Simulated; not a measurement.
# W: structure types compared, part 3 of 4

2 trial structures of W are relaxed, then compared.

DFT r2SCAN, scalar-relativistic, plane waves, PAW. The steps go on from the part before.

## 7. A loose first relaxation (candidate B)

input.yaml reads:

```yaml
crystal:
  lattice:
    - [1.5076268835, 0.8704287871, 1.9468425268]
    - [-1.5076268835, 0.8704287871, 1.9468425268]
    - [0.0, -1.740857574, 1.9468425268]
  atoms:
    - { symbol: W, position: [0.0, 0.0, 0.0] }
basis:
  ecutwfc: 500
kpoints:
  mp_grid: { grid: [9, 9, 9] }
hamiltonian:
  xc: r2scan
scf:
  occupations: { method: gaussian, width: 0.1 }
  lower_state_search: "off"
output:
  forces: true
  stress: true
  eigenvalues: true
relax:
  adjacent_minimum: "off"
  f_tol: 0.04
  max_steps: 70
  cell: { stress_tol: 0.4 }
```

Log:

```text
Warning: RAYON_NUM_THREADS=1 ignored (pool sized by the plan → 1); use --threads N
Engine: dft, aarch64-unknown-linux-gnu
Pseudopotentials: kind: paw
Pseudopotential: W, paw, valence charge 14, recommended cutoff 500 eV (meta_gga), W.paw
Functional definition: r2SCAN
  parameter k0 = 0.174
  parameter k1 = 0.065
  parameter a1 = 4.9479
  exchange = r2scan_x(k0 = k0, k1 = k1, a1 = a1)
  correlation = r2scan_c
Crystal: 1 atoms, lattice volume = 15.329 Å³
Basis set: ecut = 500 eV, 379 PW (Γ), exchange–correlation on 80×80×80 points (64 copies of the dense FFT grid, shifted against one another)
Bands: 11, of which v1, the nominal top of the filled ones, is band 7 counted from 1 (6 counted from 0)
Symmetry: 12 space group operations
Space group: R-3m (ITA 166), of the structure as read, at distance tolerance 2.5e-5 Å
k-points: 85 of 729
Non-local potential: W, projectors of the file, l = 0: 3, l = 1: 2, l = 2: 2, l = 3: 1
PAW form: soft (Blöchl's): semilocal exchange-correlation on the pseudo side does not see the compensation charge
PAW frozen core: W, regenerated for the run's functional (the file was generated under x = pbe(κ = 0.804, μ = 0.2195149727645171), c = pbe(β = 0.06672455060314922))
PAW one-centre angular grid: W, 590 points (default); XC on 160 Gauss nodes
Initial density: superposition of atomic densities (neutral atoms: chi_scale 0, normalization atom), corrected by the library's trained network
Initial wavefunctions: pseudopotential atomic-orbital guess
Functional: x = r2scan, c = r2scan; τ floored in thin density (d = 2e-4 eV/Å³)
SCF iter   1: F=-10396.662836 eV  HF=-10396.638015 eV  |F-HF|=2.48e-2  |Δ(HF+E_count)|=         —  Δρ=8.60e-3  dr2=4.38e-3  dr2_τ=5.70e-2  ethr=1.77e-3  ⟨swp⟩=5.0  Hψ=5598  notcnv=0
preconditioner: auto → none  [metal: Δε(μ)=0.034 eV  Ē_g=9.749 eV  σ=0.100 eV  W_gap=0.19  n_scr=6 (ndim 8)  ℏωp=23.2 eV  f_vac=0.000  D(μ)=0.52/eV (n_scr^D=0)  sad-step TF]
SCF iter   2: F=-10396.664355 eV  HF=-10396.664111 eV  |F-HF|=2.44e-4  |Δ(HF+E_count)|=   2.61e-2  Δρ=5.75e-3  dr2=1.80e-3  dr2_τ=1.93e-4  ethr=3.13e-5  ⟨swp⟩=2.3  Hψ=2217  notcnv=0  defer=4
SCF iter   3: F=-10396.664718 eV  HF=-10396.664682 eV  |F-HF|=3.64e-5  |Δ(HF+E_count)|=   5.70e-4  Δρ=8.55e-4  dr2=3.23e-5  dr2_τ=2.80e-5  ethr=1.28e-5  ⟨swp⟩=2.4  Hψ=1326  notcnv=0  defer=4
SCF iter   4: F=-10396.664724 eV  HF=-10396.664722 eV  |F-HF|=2.17e-6  |Δ(HF+E_count)|=   4.05e-5  Δρ=2.73e-4  dr2=3.30e-6  dr2_τ=1.37e-6  ethr=2.30e-7  ⟨swp⟩=2.6  Hψ=1505  notcnv=0  defer=4
iter 5 did not close the SCF: its close was put off for the readings that it lacked (scf_convergence_deferred on its scf_iter line)
SCF iter   5: F=-10396.664725 eV  HF=-10396.664725 eV  |F-HF|=2.80e-8  |Δ(HF+E_count)|=   2.55e-6  Δρ=3.07e-5  dr2=9.20e-8  dr2_τ=6.21e-8  ethr=2.36e-8  ⟨swp⟩=3.0  Hψ=1587  notcnv=0  defer=4
SCF iter   6: F=-10396.664725 eV  HF=-10396.664725 eV  |F-HF|=1.99e-9  |Δ(HF+E_count)|=   3.71e-9  Δρ=6.41e-6  dr2=1.92e-9  dr2_τ=6.41e-10  ethr=6.57e-10  ⟨swp⟩=3.2  Hψ=3671  notcnv=0
SCF 1 converged in 6 iterations: F = -10396.664725 eV  dr2 = 1.92e-9
relax step   1: F+E_penalty+E_count = -10396.66472454 eV  Δ(F+E_penalty+E_count) = +0.000e0 eV  max|allowed force component| = 0.000e0 eV/Å  Δτ_max = 0.0000 Å  P = +24.160 GPa  Ω = 15.329 Å³  (6 SCF iters, dr2 threshold 1.00e-7 eV, accepted)
Crystal: 1 atoms, lattice volume = 16.607 Å³
Basis set: ecut = 500 eV, 421 PW (Γ), exchange–correlation on 80×80×80 points (64 copies of the dense FFT grid, shifted against one another)
Initial density: handed on by an earlier stage of this run
Initial wavefunctions: those handed on with the density
iter 1 solved again at ethr=2.66e-5 eV; its pass at ethr=3.10e-3 eV (dr2=3.72e-3 eV) is discarded
SCF iter   1: F=-10396.781040 eV  HF=-10396.633050 eV  |F-HF|=1.48e-1  |Δ(HF+E_count)|=         —  Δρ=5.39e-3  dr2=3.80e-3  dr2_τ=1.53e-1  ethr=2.66e-5  ⟨swp⟩=1.1  Hψ=6938  notcnv=0
preconditioner: auto → none  [metal: Δε(μ)=0.014 eV  Ē_g=8.913 eV  σ=0.100 eV  W_gap=0.08  n_scr=6 (ndim 8)  ℏωp=22.3 eV  f_vac=0.000  D(μ)=0.72/eV (n_scr^D=6)]
SCF iter   2: F=-10396.785754 eV  HF=-10396.785489 eV  |F-HF|=2.66e-4  |Δ(HF+E_count)|=   1.52e-1  Δρ=2.67e-3  dr2=5.94e-4  dr2_τ=1.07e-4  ethr=2.66e-5  ⟨swp⟩=2.0  Hψ=1828  notcnv=0
SCF iter   3: F=-10396.785874 eV  HF=-10396.785776 eV  |F-HF|=9.77e-5  |Δ(HF+E_count)|=   2.87e-4  Δρ=1.19e-3  dr2=7.73e-5  dr2_τ=2.29e-5  ethr=4.25e-6  ⟨swp⟩=2.8  Hψ=1553  notcnv=0
SCF iter   4: F=-10396.785886 eV  HF=-10396.785881 eV  |F-HF|=4.62e-6  |Δ(HF+E_count)|=   1.05e-4  Δρ=2.81e-4  dr2=4.40e-6  dr2_τ=2.04e-6  ethr=5.52e-7  ⟨swp⟩=2.9  Hψ=1582  notcnv=0
SCF iter   5: F=-10396.785887 eV  HF=-10396.785887 eV  |F-HF|=6.50e-9  |Δ(HF+E_count)|=   5.53e-6  Δρ=3.25e-5  dr2=8.22e-8  dr2_τ=1.25e-8  ethr=7.14e-10  ⟨swp⟩=5.0  Hψ=5309  notcnv=0
SCF 2 converged in 5 iterations: F = -10396.785887 eV  dr2 = 8.22e-8
relax step   2: F+E_penalty+E_count = -10396.78588694 eV  Δ(F+E_penalty+E_count) = -1.212e-1 eV  max|allowed force component| = 0.000e0 eV/Å  Δτ_max = 0.0000 Å  P = -2.832 GPa  Ω = 16.607 Å³  energy of the carried Pulay correction = -6.670e-4 eV  (5 SCF iters, dr2 threshold 1.00e-7 eV, accepted)
Crystal: 1 atoms, lattice volume = 16.197 Å³
Basis set: ecut = 500 eV, 403 PW (Γ), exchange–correlation on 80×80×80 points (64 copies of the dense FFT grid, shifted against one another)
iter 1 solved again at ethr=9.54e-5 eV; its pass at ethr=3.10e-3 eV (dr2=1.34e-2 eV) is discarded
SCF iter   1: F=-10396.806960 eV  HF=-10396.742929 eV  |F-HF|=6.40e-2  |Δ(HF+E_count)|=         —  Δρ=1.16e-2  dr2=1.36e-2  dr2_τ=9.66e-2  ethr=9.54e-5  ⟨swp⟩=1.0  Hψ=7254  notcnv=0
preconditioner: auto → none  [metal: Δε(μ)=0.022 eV  Ē_g=9.155 eV  σ=0.100 eV  W_gap=0.12  n_scr=6 (ndim 8)  ℏωp=22.6 eV  f_vac=0.000  D(μ)=0.76/eV (n_scr^D=6)]
SCF iter   2: F=-10396.816442 eV  HF=-10396.815544 eV  |F-HF|=8.98e-4  |Δ(HF+E_count)|=   7.26e-2  Δρ=4.85e-3  dr2=1.34e-3  dr2_τ=2.99e-4  ethr=9.54e-5  ⟨swp⟩=2.0  Hψ=1786  notcnv=0
SCF iter   3: F=-10396.816540 eV  HF=-10396.816296 eV  |F-HF|=2.45e-4  |Δ(HF+E_count)|=   7.52e-4  Δρ=2.55e-3  dr2=3.49e-4  dr2_τ=2.85e-5  ethr=9.58e-6  ⟨swp⟩=1.0  Hψ=975  notcnv=0
SCF iter   4: F=-10396.816572 eV  HF=-10396.816536 eV  |F-HF|=3.65e-5  |Δ(HF+E_count)|=   2.40e-4  Δρ=1.07e-3  dr2=6.69e-5  dr2_τ=4.16e-6  ethr=2.49e-6  ⟨swp⟩=1.9  Hψ=1211  notcnv=0
SCF iter   5: F=-10396.816580 eV  HF=-10396.816578 eV  |F-HF|=1.57e-6  |Δ(HF+E_count)|=   4.22e-5  Δρ=2.15e-4  dr2=2.44e-6  dr2_τ=2.36e-7  ethr=4.78e-7  ⟨swp⟩=2.2  Hψ=1461  notcnv=0
SCF iter   6: F=-10396.816580 eV  HF=-10396.816580 eV  |F-HF|=1.19e-8  |Δ(HF+E_count)|=   1.80e-6  Δρ=2.72e-5  dr2=4.87e-8  dr2_τ=2.66e-9  ethr=7.14e-10  ⟨swp⟩=3.7  Hψ=4337  notcnv=0
SCF 3 converged in 6 iterations: F = -10396.816580 eV  dr2 = 4.87e-8
relax step   3: F+E_penalty+E_count = -10396.81657998 eV  Δ(F+E_penalty+E_count) = -3.069e-2 eV  max|allowed force component| = 0.000e0 eV/Å  Δτ_max = 0.0000 Å  P = +2.069 GPa  Ω = 16.197 Å³  energy of the carried Pulay correction = -3.724e-4 eV  (6 SCF iters, dr2 threshold 1.00e-7 eV, accepted)
Crystal: 1 atoms, lattice volume = 16.329 Å³
iter 1 solved again at ethr=2.67e-6 eV; its pass at ethr=3.10e-3 eV (dr2=3.74e-4 eV) is discarded
SCF iter   1: F=-10396.818274 eV  HF=-10396.815851 eV  |F-HF|=2.42e-3  |Δ(HF+E_count)|=         —  Δρ=2.19e-3  dr2=4.64e-4  dr2_τ=3.05e-3  ethr=2.67e-6  ⟨swp⟩=2.0  Hψ=6527  notcnv=0
preconditioner: auto → none  [metal: Δε(μ)=0.046 eV  Ē_g=9.075 eV  σ=0.100 eV  W_gap=0.25  n_scr=6 (ndim 8)  ℏωp=22.5 eV  f_vac=0.000  D(μ)=0.70/eV (n_scr^D=6)]
SCF iter   2: F=-10396.818561 eV  HF=-10396.818533 eV  |F-HF|=2.80e-5  |Δ(HF+E_count)|=   2.68e-3  Δρ=9.51e-4  dr2=4.74e-5  dr2_τ=8.20e-6  ethr=2.67e-6  ⟨swp⟩=2.0  Hψ=1435  notcnv=0
SCF iter   3: F=-10396.818565 eV  HF=-10396.818558 eV  |F-HF|=7.08e-6  |Δ(HF+E_count)|=   2.45e-5  Δρ=4.72e-4  dr2=1.13e-5  dr2_τ=8.30e-7  ethr=3.39e-7  ⟨swp⟩=1.0  Hψ=935  notcnv=0
SCF iter   4: F=-10396.818566 eV  HF=-10396.818566 eV  |F-HF|=3.09e-9  |Δ(HF+E_count)|=   8.32e-6  Δρ=1.61e-5  dr2=2.48e-8  dr2_τ=4.97e-9  ethr=7.14e-10  ⟨swp⟩=4.9  Hψ=5337  notcnv=0
SCF 4 converged in 4 iterations: F = -10396.818566 eV  dr2 = 2.48e-8
relax step   4: F+E_penalty+E_count = -10396.81856586 eV  Δ(F+E_penalty+E_count) = -1.986e-3 eV  max|allowed force component| = 0.000e0 eV/Å  Δτ_max = 0.0000 Å  P = -0.044 GPa  Ω = 16.329 Å³  energy of the carried Pulay correction = -4.537e-4 eV  (4 SCF iters, dr2 threshold 1.00e-7 eV, accepted)
Crystal: 1 atoms, lattice volume = 16.330 Å³
iter 1 solved again at ethr=4.07e-7 eV; its pass at ethr=3.10e-3 eV (dr2=5.70e-5 eV) is discarded
SCF iter   1: F=-10396.818641 eV  HF=-10396.818432 eV  |F-HF|=2.09e-4  |Δ(HF+E_count)|=         —  Δρ=9.15e-4  dr2=8.55e-5  dr2_τ=3.87e-4  ethr=4.07e-7  ⟨swp⟩=2.2  Hψ=6485  notcnv=0
preconditioner: auto → none  [metal: Δε(μ)=0.041 eV  Ē_g=9.082 eV  σ=0.100 eV  W_gap=0.23  n_scr=6 (ndim 8)  ℏωp=22.5 eV  f_vac=0.000  D(μ)=0.62/eV (n_scr^D=0)]
SCF iter   2: F=-10396.818688 eV  HF=-10396.818683 eV  |F-HF|=4.85e-6  |Δ(HF+E_count)|=   2.51e-4  Δρ=3.70e-4  dr2=6.66e-6  dr2_τ=1.49e-6  ethr=4.07e-7  ⟨swp⟩=2.0  Hψ=1429  notcnv=0
SCF iter   3: F=-10396.818688 eV  HF=-10396.818687 eV  |F-HF|=1.18e-6  |Δ(HF+E_count)|=   4.23e-6  Δρ=1.88e-4  dr2=1.69e-6  dr2_τ=1.22e-7  ethr=4.76e-8  ⟨swp⟩=1.0  Hψ=935  notcnv=0
SCF iter   4: F=-10396.818689 eV  HF=-10396.818689 eV  |F-HF|=2.02e-10  |Δ(HF+E_count)|=   1.38e-6  Δρ=4.22e-6  dr2=1.35e-9  dr2_τ=1.78e-10  ethr=7.14e-10  ⟨swp⟩=3.4  Hψ=4067  notcnv=0
SCF 5 converged in 4 iterations: F = -10396.818689 eV  dr2 = 1.35e-9
relax step   5: F+E_penalty+E_count = -10396.81868861 eV  Δ(F+E_penalty+E_count) = -1.227e-4 eV  max|allowed force component| = 0.000e0 eV/Å  Δτ_max = 0.0000 Å  P = +0.093 GPa  Ω = 16.330 Å³  energy of the carried Pulay correction = -4.597e-4 eV  (4 SCF iters, dr2 threshold 1.00e-7 eV, accepted)
Initial wavefunctions: pseudopotential atomic-orbital guess (no wavefunctions were taken with the density)
iter 1 solved again at ethr=3.15e-8 eV; its pass at ethr=3.10e-3 eV (dr2=4.41e-6 eV) is discarded
SCF iter   1: F=-10396.819324 eV  HF=-10396.819315 eV  |F-HF|=8.53e-6  |Δ(HF+E_count)|=         —  Δρ=3.37e-4  dr2=1.93e-6  dr2_τ=2.17e-5  ethr=3.15e-8  ⟨swp⟩=3.3  Hψ=7973  notcnv=0
preconditioner: auto → none  [metal: Δε(μ)=0.040 eV  Ē_g=9.083 eV  σ=0.100 eV  W_gap=0.22  n_scr=6 (ndim 8)  ℏωp=22.5 eV  f_vac=0.000  D(μ)=0.61/eV (n_scr^D=0)]
SCF iter   2: F=-10396.819324 eV  HF=-10396.819322 eV  |F-HF|=2.04e-6  |Δ(HF+E_count)|=   6.62e-6  Δρ=1.66e-4  dr2=4.53e-7  dr2_τ=7.39e-7  ethr=1.38e-8  ⟨swp⟩=2.0  Hψ=1348  notcnv=0
SCF iter   3: F=-10396.819324 eV  HF=-10396.819324 eV  |F-HF|=2.87e-9  |Δ(HF+E_count)|=   2.08e-6  Δρ=9.97e-6  dr2=5.86e-9  dr2_τ=2.71e-9  ethr=3.24e-9  ⟨swp⟩=2.6  Hψ=1410  notcnv=0
SCF iter   4: F=-10396.819324 eV  HF=-10396.819324 eV  |F-HF|=5.00e-10  |Δ(HF+E_count)|=   4.12e-9  Δρ=3.05e-6  dr2=3.64e-10  dr2_τ=1.65e-10  ethr=4.57e-12  ⟨swp⟩=5.8  Hψ=3978  notcnv=0
SCF 6 converged in 4 iterations: F = -10396.819324 eV  dr2 = 3.64e-10
relax step   6: F+E_penalty+E_count = -10396.81932399 eV  Δ(F+E_penalty+E_count) = -6.354e-4 eV  max|allowed force component| = 0.000e0 eV/Å  Δτ_max = 0.0000 Å  P = +0.114 GPa  Ω = 16.330 Å³  stress off target by 3.20e-1 GPa  SCF on the basis re-selected at this cell (its energy is not comparable with the rows above)  (4 SCF iters)
basis re-selected at this cell: Δ(F+E_penalty+E_count) = -6.354e-4 eV, ΔP = +0.021 GPa vs the last step (what re-selecting the basis moved, of the pressure what is left beyond the Pulay correction that the steps carried, after the strain that the cell walked since its last selection, with what the two solves' SCF thresholds leave and, on support functions, any second-order correction that the steps lacked; it is no measure of the basis error at this ecutwfc). This SCF's stress stands 3.20e-1 GPa from its target on what of the cell is left free (relax.cell.stress_tol is 4.00e-1 GPa) and its largest allowed force component is 0.00e0 eV/Å (relax.f_tol is 4.00e-2 eV/Å): within both
SCF converged after 4 iterations
Free energy (F): -10396.819324 eV
Harris-Foulkes:  -10396.819324 eV  (|F-HF|=5.00e-10)
Internal energy: -10396.816259 eV  (E = F + TS)
E sigma→0 (E₀):  -10396.817792 eV
Entropy (-TS):   -0.003065 eV (-3.065 meV/atom)
Fermi energy:    21.488343 eV
--- Per-component energies (eV) ---
  E_band       = -105.158759
  E_kinetic    = 450.376654
  E_local      = -628.668875  (includes V_loc(G=0)·N_el)
  E_nonlocal   = 1.499527
  E_hartree    = 225.462520
  E_xc         = -248.738141
  E_vxc        = -259.531793  (∫ρ·V_xc dr)
  E_paw        = -8593.192100  (= ΣΔE_a)
  E_vpaw       = -133.200130  (= ΣTr[D̂ρ^β])
  E_aug_tail   = -0.000052  (compensation charges beyond the density's cutoff)
  E_vtau       = 13.440747  (kinetic-family band-sum trace: ∫τ·v_τ [+ j·A + Jᵃ·Aᵃ] dr)
  E_ewald      = -1602.967843
  E_core_change = -0.587949  (= ΣΔE_core)
  E_smearing   = -0.003065  (= −TS)
  E_closure    = 0.000000  (closes the sum)
  Σ components = -10396.819324   (vs F -10396.819324, Δ=0.00e0)
--- Forces (eV/Å), atoms counted from 1 ---
  atom   1  W      0.00000000     0.00000000    -0.00000000
  max |Σ_I F_I| component: 4.11e-33 eV/Å
--- Stress (GPa, compression-positive) ---
        0.011128      -0.000000      -0.000000
        0.000000       0.011128       0.000000
       -0.000000       0.000000       0.320045
  P = ⅓ Tr σ = 0.1141 GPa (1.141 kbar)
--- Band table (eV; the first three rows and the last of 85) ---
  k-point 0: bands = ["-54.2646", "-17.3076", "-17.3076", "-17.0137", "11.7974", "19.5021", "19.5021", "22.6291", "24.4129", "24.4129", "34.5427"]
  k-point 1: bands = ["-54.2516", "-17.4355", "-17.3137", "-17.0593", "12.3194", "19.4310", "19.6183", "22.6860", "24.1913", "24.2760", "35.5150"]
  k-point 2: bands = ["-54.2185", "-17.7959", "-17.3291", "-17.1252", "13.6240", "19.2699", "19.7468", "22.8296", "24.0339", "24.4324", "35.5038"]
  k-point 84: bands = ["-54.0613", "-18.5685", "-17.6996", "-17.6455", "15.9809", "19.3746", "20.2328", "22.6476", "26.8362", "28.3621", "33.5092"]
--- Relaxed structure (5 steps of the walk, 5 accepted, 1 SCFs on fresh bases) ---
  F+E_penalty+E_count = -10396.81932399 eV   max|allowed force component| = 0.000e0 eV/Å   (the final SCF, on the basis selected at the relaxed cell)
  cell:  # Å, volume = 16.3302 Å³
    - [1.4915156011869164, 0.8611269338820748, 2.1190754174996513]
    - [-1.4915156011869164, 0.8611269338820748, 2.1190754174996513]
    - [-1.2451959874531352e-33, -1.722253867655303, 2.119075417543883]
  atoms:
    - { symbol: W, position: [0.0, 0.0, 0.0] }
```

Run time: 17 s. Hardware: 1 thread of an Arm CPU, shared host; peak memory 0.32 GiB.

Step by step:

| step | E - E(step 1) (eV/cell) | largest force component (eV/Å) | pressure (GPa) | volume (Å³) |
| --- | --- | --- | --- | --- |
| 1 | 0.0000 | 0.0000 | 24.16 | 15.33 |
| 2 | -0.1212 | 0.0000 | -2.83 | 16.61 |
| 3 | -0.1519 | 0.0000 | 2.07 | 16.20 |
| 4 | -0.1538 | 0.0000 | -0.04 | 16.33 |
| 5 | -0.1540 | 0.0000 | 0.09 | 16.33 |
| 6 | -0.1546 | 0.0000 | 0.11 | 16.33 |

Step 1 is the start. Step 6 repeats the geometry before it on a plane-wave basis chosen anew for that cell, so its energy need not be comparable with the rows above.

Lengths and angles in the start's conventional setting:

|  | before | after | change |
| --- | --- | --- | --- |
| a (Å) | 3.015 | 2.983 | -1.1 % |
| b (Å) | 3.015 | 2.983 | -1.1 % |
| c (Å) | 5.841 | 6.357 | +8.8 % |
| volume (Å³/atom) | 15.33 | 16.33 | +6.5 % |
| shortest distance (Å) | 2.612 | 2.731 | +4.6 % |
| space group (0.01 Å) | R-3m | R-3m | same |

The run keeps the 12 symmetry operations of the start, so it could not have lowered the symmetry.

[end of part 3 of 4]
